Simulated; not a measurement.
# F4Fe: levels of theory

Aim: for F4Fe, compare levels of theory; the runs are relaxing the atoms, batch in weak fields and harmonic vibrations.

Method: DFT unrestricted B3LYP, scalar-relativistic (X2C), Gaussian basis x2c-TZVPPall, and further levels as typed in the inputs.

### 1 The starting structure

Bond lengths: Fe1–F2 1.735 Å, Fe1–F3 1.735 Å, Fe1–F4 1.739 Å, Fe1–F5 1.704 Å. Angles: F2–Fe1–F3 130.9°, F2–Fe1–F4 98.9°, F2–Fe1–F5 100.2°, F3–Fe1–F4 98.6°, F3–Fe1–F5 101.0°, F4–Fe1–F5 132.2°.

Coordinates:

```xyz
5

Fe   -0.0032   -0.0160   -0.0154
F     1.5747   -0.0022    0.7062
F    -1.5819    0.0201    0.7027
F     0.0042    1.5782   -0.7100
F    -0.0002   -1.5700   -0.7145
```

### 2 Relaxing the atoms: F4Fe

input.yaml

```yaml
relax:
  f_tol: 0.001
  max_steps: 200
crystal:
  periodic: [false, false, false]
  atoms:
    - { symbol: Fe, position_ang: [-0.003189, -0.01603, -0.015352] }
    - { symbol: F, position_ang: [1.57473, -0.002167, 0.706203] }
    - { symbol: F, position_ang: [-1.581928, 0.020108, 0.702687] }
    - { symbol: F, position_ang: [0.004222, 1.578179, -0.710034] }
    - { symbol: F, position_ang: [-0.000163, -1.569991, -0.714503] }
magnetization:
  spin_polarized: true
  initial_magnetization: 4
basis:
  gaussian: { orbitals: x2c-TZVPPall }
hamiltonian:
  xc: { name: B3LYP }
output:
  orbitals: {}
```

Launch:

```console
dft run input.yaml --threads 4 --pin off --max-ram 8192MiB --backend cpu --events-out ev --progress --plain --runs-dir out
```

Standard output, shortened:

```text
Warning: RAYON_NUM_THREADS=4 ignored (pool sized by the plan → 4); use --threads N
[...]
Functional definition: B3LYP
[...]
1161 factors; their error is unknown
[...]
mean field -45515.70598121 eV, -1672.6713431559 hartree, gradient 4.5e-5 eV, S^2 6.043412; 2 other end points of the search recorded, 0 dependent functions left out
[...]
reference -45515.70619435 eV, -1672.6713509887 hartree; 33, 29 occupied and 155, 159 virtual orbitals, 1161 factors
relax step   1: F+E_penalty+E_count = -45515.70598121 eV  Δ(F+E_penalty+E_count) = +0.000e0 eV  max|allowed force component| = 9.658e-1 eV/Å  Δτ_max = 0.0000 Å  (53 SCF iters, accepted)
[...]
relax step   5: F+E_penalty+E_count = -45515.76615347 eV  Δ(F+E_penalty+E_count) = -3.337e-4 eV  max|allowed force component| = 5.340e-3 eV/Å  Δτ_max = 0.0119 Å  (39 SCF iters, accepted)
[...]
relax step   6: F+E_penalty+E_count = -45515.76615558 eV  Δ(F+E_penalty+E_count) = -2.118e-6 eV  max|allowed force component| = 2.105e-4 eV/Å  Δτ_max = 0.0002 Å  (30 SCF iters, accepted)
1161 factors; their error is unknown
[...]
mean field -45515.76615558 eV, -1672.6735545233 hartree, gradient 1.3e-5 eV, S^2 6.036520; 1 other end points of the search recorded, 0 dependent functions left out
[...]
reference -45515.76636889 eV, -1672.6735623622 hartree; 33, 29 occupied and 155, 159 virtual orbitals, 1161 factors
Total energy: -45515.76636889 eV, -1672.6735623622 hartree
Relativity: scalar
Atom 0 at    -0.001266     0.002021    -0.006199 Å, force     0.000004    -0.000008    -0.000002 eV/Å
Atom 1 at     1.603092    -0.004693     0.592891 Å, force     0.000205     0.000009     0.000054 eV/Å
Atom 2 at    -1.607844     0.008902     0.586910 Å, force    -0.000201     0.000001     0.000049 eV/Å
Atom 3 at     0.006641     1.607404    -0.602520 Å, force     0.000002     0.000208    -0.000048 eV/Å
Atom 4 at    -0.006951    -1.603535    -0.602082 Å, force    -0.000010    -0.000210    -0.000053 eV/Å
Dipole moment:    -0.000000     0.000001     0.000001 e Å
```

Run time: 38 s. Hardware: 4 threads of Arm Neoverse V1, shared host; peak memory 0.61 GiB.

The steps of the relaxation:

```csv
step,energy from step 1 (eV),largest force component (eV/Å)
1,0.0000,0.9658
2,-0.0313,0.5250
3,-0.0443,0.3383
4,-0.0598,0.0168
5,-0.0602,0.0053
6,-0.0602,0.0002
```

Step 1 is the start.

Before: Bond lengths: Fe1–F2 1.735 Å, Fe1–F3 1.735 Å, Fe1–F4 1.739 Å, Fe1–F5 1.704 Å. Angles: F2–Fe1–F3 130.9°, F2–Fe1–F4 98.9°, F2–Fe1–F5 100.2°, F3–Fe1–F4 98.6°, F3–Fe1–F5 101.0°, F4–Fe1–F5 132.2°.

After: Bond lengths: Fe1–F2 1.713 Å, Fe1–F3 1.713 Å, Fe1–F4 1.713 Å, Fe1–F5 1.713 Å. Angles: F2–Fe1–F3 139.3°, F2–Fe1–F4 97.0°, F2–Fe1–F5 97.0°, F3–Fe1–F4 97.0°, F3–Fe1–F5 97.0°, F4–Fe1–F5 139.3°.

### 3 Batch in weak fields

It takes final geometries of earlier steps.

input.yaml

```yaml
magnetization:
  spin_polarized: true
  initial_magnetization: 4
hamiltonian:
  xc: { name: B3LYP }
batch:
  members: [f0p.yaml, f0m.yaml, f1p.yaml, f1m.yaml, f2p.yaml, f2m.yaml]
output:
  forces: true
# f0m.yaml, one of 6 members:
crystal:
  periodic: [false, false, false]
  atoms:
    - { symbol: Fe, position_ang: [-0.00126584, 0.00202093, -0.00619907] }
    - { symbol: F, position_ang: [1.60309159, -0.00469338, 0.59289146] }
    - { symbol: F, position_ang: [-1.60784356, 0.00890198, 0.58691042] }
    - { symbol: F, position_ang: [0.00664121, 1.60740423, -0.6025202] }
    - { symbol: F, position_ang: [-0.0069514, -1.60353476, -0.6020816] }
basis:
  gaussian:
    orbitals: x2c-TZVPPall
    point_charges:
      - { charge: 2.500062, position_ang: [59.998734, 0.00202, -0.0062] }
      - { charge: -2.500062, position_ang: [-60.001266, 0.00202, -0.0062] }
```

Standard output, shortened:

```text
Warning: RAYON_NUM_THREADS=4 ignored (pool sized by the plan → 4); use --threads N
[...]
[... 1 set-up line as earlier in the session ...]
[...]
Member 2: Total energy: -45515.76644468 eV, -1672.6735651475 hartree
Member 2: Relativity: scalar
Member 2: Atom 0 at    -0.001266     0.002021    -0.006199 Å, force    -0.000001     0.047175     0.000007 eV/Å
Member 2: Atom 1 at     1.603092    -0.004693     0.592891 Å, force     0.000233    -0.004383     0.000047 eV/Å
Member 2: Atom 2 at    -1.607844     0.008902     0.586910 Å, force    -0.000102    -0.004391    -0.000004 eV/Å
Member 2: Atom 3 at     0.006641     1.607404    -0.602520 Å, force    -0.000070    -0.018992     0.005468 eV/Å
Member 2: Atom 4 at    -0.006951    -1.603535    -0.602082 Å, force    -0.000060    -0.019418    -0.005517 eV/Å
Member 2: Dipole moment:    -0.000000     0.008016    -0.000002 e Å
Member 0: Total energy: -45515.76644471 eV, -1672.6735651485 hartree
[...]
Member 4: Atom 2 at    -1.607844     0.008902     0.586910 Å, force     0.004342    -0.000015    -0.008240 eV/Å
Member 4: Atom 3 at     0.006641     1.607404    -0.602520 Å, force     0.000030     0.004694    -0.008316 eV/Å
Member 4: Atom 4 at    -0.006951    -1.603535    -0.602082 Å, force    -0.000020    -0.004688    -0.008318 eV/Å
Member 4: Dipole moment:     0.000006     0.000001     0.004877 e Å
Member 5: Total energy: -45515.76641316 eV, -1672.6735639890 hartree
Member 5: Relativity: scalar
Member 5: Atom 0 at    -0.001266     0.002021    -0.006199 Å, force    -0.000028    -0.000019    -0.033169 eV/Å
Member 5: Atom 1 at     1.603092    -0.004693     0.592891 Å, force     0.004707    -0.000006     0.008339 eV/Å
Member 5: Atom 2 at    -1.607844     0.008902     0.586910 Å, force    -0.004660     0.000024     0.008296 eV/Å
Member 5: Atom 3 at     0.006641     1.607404    -0.602520 Å, force    -0.000023    -0.004352     0.008261 eV/Å
Member 5: Atom 4 at    -0.006951    -1.603535    -0.602082 Å, force     0.000004     0.004353     0.008253 eV/Å
Member 5: Dipole moment:    -0.000006     0.000002    -0.004875 e Å
```

It took 41 s on 4 threads of Arm Neoverse V1, shared host; peak memory 2 GiB.

### 4 Harmonic vibrations

It takes the final geometry of step 3.

input.yaml

```yaml
crystal:
  periodic: [false, false, false]
  atoms:
    - { symbol: Fe, position_ang: [-0.00126584, 0.00202093, -0.00619907] }
    - { symbol: F, position_ang: [1.60309159, -0.00469338, 0.59289146] }
    - { symbol: F, position_ang: [-1.60784356, 0.00890198, 0.58691042] }
    - { symbol: F, position_ang: [0.00664121, 1.60740423, -0.6025202] }
    - { symbol: F, position_ang: [-0.0069514, -1.60353476, -0.6020816] }
magnetization:
  spin_polarized: true
  initial_magnetization: 4
basis:
  gaussian: { orbitals: x2c-TZVPPall }
hamiltonian:
  xc: { name: B3LYP }
phonons: {}
```

Launch:

```console
dft run input.yaml --threads 4 --pin off --max-ram 8192MiB --backend cpu --events-out ev --progress --plain --runs-dir out
```

Standard output, shortened:

```text
Warning: RAYON_NUM_THREADS=4 ignored (pool sized by the plan → 4); use --threads N
[...]
[... 1 set-up line as earlier in the session ...]
[...]
1161 factors; their error is unknown
[...]
mean field -45515.76615118 eV, -1672.6735543614 hartree, gradient 5.4e-5 eV, S^2 6.036520; 0 other end points of the search recorded, 0 dependent functions left out
[...]
reference -45515.76636444 eV, -1672.6735621987 hartree; 33, 29 occupied and 155, 159 virtual orbitals, 1161 factors
[...]
1161 factors; their error is unknown
mean field -45515.76602650 eV, -1672.6735497796 hartree, gradient 2.3e-6 eV, S^2 6.036520; 0 other end points of the search recorded, 0 dependent functions left out
[...]
reference -45515.76623976 eV, -1672.6735576169 hartree; 33, 29 occupied and 155, 159 virtual orbitals, 1161 factors
[...]
1161 factors; their error is unknown
[...]
1161 factors; their error is unknown
mean field -45515.76614031 eV, -1672.6735539621 hartree, gradient 2.8e-6 eV, S^2 6.036476; 0 other end points of the search recorded, 0 dependent functions left out
[...]
reference -45515.76635357 eV, -1672.6735617993 hartree; 33, 29 occupied and 155, 159 virtual orbitals, 1161 factors
Total energy: -45515.76636444 eV, -1672.6735621987 hartree
Relativity: scalar
Atom 0 at    -0.001266     0.002021    -0.006199 Å, force     0.000000    -0.000000    -0.000001 eV/Å
Atom 1 at     1.603092    -0.004693     0.592891 Å, force     0.000155    -0.000001     0.000017 eV/Å
Atom 2 at    -1.607844     0.008902     0.586910 Å, force    -0.000155     0.000001     0.000016 eV/Å
Atom 3 at     0.006641     1.607404    -0.602520 Å, force     0.000001     0.000161    -0.000016 eV/Å
Atom 4 at    -0.006951    -1.603535    -0.602082 Å, force    -0.000001    -0.000161    -0.000016 eV/Å
Dipole moment:    -0.000000     0.000000     0.000001 e Å
Vibrations: 132.16 201.51 275.70 275.70 276.53 654.55 676.59 775.88 775.88 cm⁻¹, zero-point energy 0.250726 eV
```

It took 39 s on 4 threads of Arm Neoverse V1, shared host; peak memory 0.61 GiB.

Harmonic frequencies from the force constants, with rigid motions projected out (i: imaginary):

```csv
mode,cm⁻¹,IR (km/mol)
1,132,0.0
2,201,41.9
3,276,4.8
4,276,4.8
5,277,0.0
6,654,51.8
7,677,0.0
8,776,199.6
9,776,199.6
```

### 5 Relaxing the atoms: unrestricted PBE0 (X2C), Gaussian basis x2c-TZVPPall

input.yaml

```yaml
relax:
  f_tol: 0.001
  max_steps: 200
crystal:
  periodic: [false, false, false]
  atoms:
    - { symbol: Fe, position_ang: [-0.003189, -0.01603, -0.015352] }
    - { symbol: F, position_ang: [1.57473, -0.002167, 0.706203] }
    - { symbol: F, position_ang: [-1.581928, 0.020108, 0.702687] }
    - { symbol: F, position_ang: [0.004222, 1.578179, -0.710034] }
    - { symbol: F, position_ang: [-0.000163, -1.569991, -0.714503] }
magnetization:
  spin_polarized: true
  initial_magnetization: 4
basis:
  gaussian: { orbitals: x2c-TZVPPall }
hamiltonian:
  xc: pbe0
```

Launch:

```console
dft run input.yaml --threads 4 --pin off --max-ram 8192MiB --backend cpu --events-out ev --progress --plain --runs-dir out
```

Standard output, shortened:

```text
Warning: RAYON_NUM_THREADS=4 ignored (pool sized by the plan → 4); use --threads N
[...]
Functional definition: PBE0
[...]
1161 factors; their error is unknown
[...]
mean field -45498.01971276 eV, -1672.0213847785 hartree, gradient 7.5e-5 eV, S^2 6.057163; 2 other end points of the search recorded, 0 dependent functions left out
[...]
reference -45498.01974210 eV, -1672.0213858566 hartree; 33, 29 occupied and 155, 159 virtual orbitals, 1161 factors
relax step   1: F+E_penalty+E_count = -45498.01971276 eV  Δ(F+E_penalty+E_count) = +0.000e0 eV  max|allowed force component| = 9.599e-1 eV/Å  Δτ_max = 0.0000 Å  (61 SCF iters, accepted)
[...]
relax step   5: F+E_penalty+E_count = -45498.12486358 eV  Δ(F+E_penalty+E_count) = -4.519e-5 eV  max|allowed force component| = 3.020e-3 eV/Å  Δτ_max = 0.0023 Å  (35 SCF iters, accepted)
[...]
relax step   6: F+E_penalty+E_count = -45498.12486413 eV  Δ(F+E_penalty+E_count) = -5.486e-7 eV  max|allowed force component| = 5.375e-5 eV/Å  Δτ_max = 0.0001 Å  (29 SCF iters, accepted)
1161 factors; their error is unknown
[...]
mean field -45498.12486413 eV, -1672.0252490199 hartree, gradient 1.9e-5 eV, S^2 6.042133; 1 other end points of the search recorded, 0 dependent functions left out
[...]
reference -45498.12489379 eV, -1672.0252501100 hartree; 33, 29 occupied and 155, 159 virtual orbitals, 1161 factors
Total energy: -45498.12489379 eV, -1672.0252501100 hartree
Relativity: scalar
Atom 0 at    -0.001266     0.002020    -0.006199 Å, force     0.000006     0.000018     0.000004 eV/Å
Atom 1 at     1.599035    -0.004739     0.569190 Å, force     0.000017     0.000005     0.000006 eV/Å
Atom 2 at    -1.603737     0.008818     0.563114 Å, force    -0.000023     0.000004     0.000009 eV/Å
Atom 3 at     0.006598     1.603387    -0.578598 Å, force     0.000001     0.000027    -0.000003 eV/Å
Atom 4 at    -0.006959    -1.599387    -0.578506 Å, force    -0.000000    -0.000054    -0.000016 eV/Å
Dipole moment:    -0.000000    -0.000001     0.000002 e Å
```

Run time: 36 s. Hardware: 4 threads of Arm Neoverse V1, shared host; peak memory 0.61 GiB.

Step by step:

| step | energy from step 1 (eV) | largest force component (eV/Å) |
| --- | --- | --- |
| 1 | 0.0000 | 0.9599 |
| 2 | -0.0599 | 0.5281 |
| 3 | -0.0985 | 0.1532 |
| 4 | -0.1051 | 0.0226 |
| 5 | -0.1052 | 0.0030 |
| 6 | -0.1052 | 0.0001 |

Step 1 is the start.

Before: Bond lengths: Fe1–F2 1.735 Å, Fe1–F3 1.735 Å, Fe1–F4 1.739 Å, Fe1–F5 1.704 Å. Angles: F2–Fe1–F3 130.9°, F2–Fe1–F4 98.9°, F2–Fe1–F5 100.2°, F3–Fe1–F4 98.6°, F3–Fe1–F5 101.0°, F4–Fe1–F5 132.2°.

After: Bond lengths: Fe1–F2 1.701 Å, Fe1–F3 1.701 Å, Fe1–F4 1.701 Å, Fe1–F5 1.701 Å. Angles: F2–Fe1–F3 140.7°, F2–Fe1–F4 96.5°, F2–Fe1–F5 96.5°, F3–Fe1–F4 96.5°, F3–Fe1–F5 96.5°, F4–Fe1–F5 140.7°.

### 6 Batch in weak fields

It takes final geometries of earlier steps.

input.yaml

```yaml
magnetization:
  spin_polarized: true
  initial_magnetization: 4
hamiltonian:
  xc: pbe0
batch:
  members: [f0p.yaml, f0m.yaml, f1p.yaml, f1m.yaml, f2p.yaml, f2m.yaml]
output:
  forces: true
# f0m.yaml, one of 6 members:
crystal:
  periodic: [false, false, false]
  atoms:
    - { symbol: Fe, position_ang: [-0.00126559, 0.0020202, -0.00619872] }
    - { symbol: F, position_ang: [1.5990349, -0.00473929, 0.5691896] }
    - { symbol: F, position_ang: [-1.60373678, 0.00881845, 0.56311443] }
    - { symbol: F, position_ang: [0.00659848, 1.60338691, -0.57859829] }
    - { symbol: F, position_ang: [-0.00695901, -1.59938727, -0.57850602] }
basis:
  gaussian:
    orbitals: x2c-TZVPPall
    point_charges:
      - { charge: 2.500062, position_ang: [59.998734, 0.00202, -0.0062] }
      - { charge: -2.500062, position_ang: [-60.001266, 0.00202, -0.0062] }
```

Standard output, shortened:

```text
Warning: RAYON_NUM_THREADS=4 ignored (pool sized by the plan → 4); use --threads N
[...]
[... 1 set-up line as earlier in the session ...]
[...]
Member 3: Total energy: -45498.12497910 eV, -1672.0252532452 hartree
Member 3: Relativity: scalar
Member 3: Atom 0 at    -0.001266     0.002020    -0.006199 Å, force     0.000009    -0.049250     0.000013 eV/Å
Member 3: Atom 1 at     1.599035    -0.004739     0.569190 Å, force    -0.000044     0.004479     0.000006 eV/Å
Member 3: Atom 2 at    -1.603737     0.008818     0.563114 Å, force    -0.000099     0.004478     0.000057 eV/Å
Member 3: Atom 3 at     0.006598     1.603387    -0.578598 Å, force     0.000079     0.020234    -0.005631 eV/Å
Member 3: Atom 4 at    -0.006959    -1.599387    -0.578506 Å, force     0.000056     0.020068     0.005554 eV/Å
Member 3: Dipole moment:    -0.000000    -0.007814    -0.000001 e Å
Member 1: Total energy: -45498.12497904 eV, -1672.0252532430 hartree
[...]
Member 4: Atom 2 at    -1.603737     0.008818     0.563114 Å, force     0.004467    -0.000014    -0.008387 eV/Å
Member 4: Atom 3 at     0.006598     1.603387    -0.578598 Å, force     0.000028     0.004545    -0.008483 eV/Å
Member 4: Atom 4 at    -0.006959    -1.599387    -0.578506 Å, force    -0.000011    -0.004578    -0.008499 eV/Å
Member 4: Dipole moment:     0.000006    -0.000001     0.004690 e Å
Member 5: Total energy: -45498.12494773 eV, -1672.0252520924 hartree
Member 5: Relativity: scalar
Member 5: Atom 0 at    -0.001266     0.002020    -0.006199 Å, force    -0.000020     0.000023    -0.033815 eV/Å
Member 5: Atom 1 at     1.599035    -0.004739     0.569190 Å, force     0.004559    -0.000013     0.008507 eV/Å
Member 5: Atom 2 at    -1.603737     0.008818     0.563114 Å, force    -0.004526     0.000024     0.008473 eV/Å
Member 5: Atom 3 at     0.006598     1.603387    -0.578598 Å, force    -0.000025    -0.004493     0.008416 eV/Å
Member 5: Atom 4 at    -0.006959    -1.599387    -0.578506 Å, force     0.000012     0.004459     0.008399 eV/Å
Member 5: Dipole moment:    -0.000006    -0.000001    -0.004686 e Å
```

Run time: 41 s. Hardware: 4 threads of Arm Neoverse V1, shared host; peak memory 2 GiB.

### 7 Harmonic vibrations

It takes the final geometry of step 6.

input.yaml

```yaml
crystal:
  periodic: [false, false, false]
  atoms:
    - { symbol: Fe, position_ang: [-0.00126559, 0.0020202, -0.00619872] }
    - { symbol: F, position_ang: [1.5990349, -0.00473929, 0.5691896] }
    - { symbol: F, position_ang: [-1.60373678, 0.00881845, 0.56311443] }
    - { symbol: F, position_ang: [0.00659848, 1.60338691, -0.57859829] }
    - { symbol: F, position_ang: [-0.00695901, -1.59938727, -0.57850602] }
magnetization:
  spin_polarized: true
  initial_magnetization: 4
basis:
  gaussian: { orbitals: x2c-TZVPPall }
hamiltonian:
  xc: pbe0
phonons: {}
```

Launch:

```console
dft run input.yaml --threads 4 --pin off --max-ram 8192MiB --backend cpu --events-out ev --progress --plain --runs-dir out
```

Standard output, shortened:

```text
Warning: RAYON_NUM_THREADS=4 ignored (pool sized by the plan → 4); use --threads N
[...]
[... 1 set-up line as earlier in the session ...]
[...]
1161 factors; their error is unknown
[...]
mean field -45498.12487128 eV, -1672.0252492830 hartree, gradient 1.6e-5 eV, S^2 6.042133; 0 other end points of the search recorded, 0 dependent functions left out
[...]
reference -45498.12490092 eV, -1672.0252503720 hartree; 33, 29 occupied and 155, 159 virtual orbitals, 1161 factors
[...]
1161 factors; their error is unknown
mean field -45498.12474008 eV, -1672.0252444614 hartree, gradient 2.8e-6 eV, S^2 6.042133; 0 other end points of the search recorded, 0 dependent functions left out
[...]
reference -45498.12476971 eV, -1672.0252455504 hartree; 33, 29 occupied and 155, 159 virtual orbitals, 1161 factors
[...]
1161 factors; their error is unknown
[...]
1161 factors; their error is unknown
mean field -45498.12486017 eV, -1672.0252488745 hartree, gradient 1.2e-6 eV, S^2 6.042078; 0 other end points of the search recorded, 0 dependent functions left out
[...]
reference -45498.12488980 eV, -1672.0252499635 hartree; 33, 29 occupied and 155, 159 virtual orbitals, 1161 factors
Total energy: -45498.12490092 eV, -1672.0252503720 hartree
Relativity: scalar
Atom 0 at    -0.001266     0.002020    -0.006199 Å, force    -0.000000     0.000000     0.000004 eV/Å
Atom 1 at     1.599035    -0.004739     0.569190 Å, force     0.000015    -0.000000     0.000028 eV/Å
Atom 2 at    -1.603737     0.008818     0.563114 Å, force    -0.000016     0.000000     0.000028 eV/Å
Atom 3 at     0.006598     1.603387    -0.578598 Å, force     0.000000     0.000036    -0.000030 eV/Å
Atom 4 at    -0.006959    -1.599387    -0.578506 Å, force    -0.000000    -0.000036    -0.000030 eV/Å
Dipole moment:    -0.000000     0.000000     0.000002 e Å
Vibrations: 131.30 208.54 282.17 282.17 285.08 667.27 692.13 796.58 796.58 cm⁻¹, zero-point energy 0.256760 eV
```

Run time: 39 s. Hardware: 4 threads of Arm Neoverse V1, shared host; peak memory 0.61 GiB.

Harmonic frequencies from the force constants, with rigid motions projected out (i: imaginary):

```csv
mode,cm⁻¹,IR (km/mol)
1,131,0.0
2,208,45.2
3,282,4.8
4,282,4.8
5,285,0.0
6,667,51.8
7,692,0.0
8,796,218.5
9,796,218.5
```

[end of part 1 of 2]
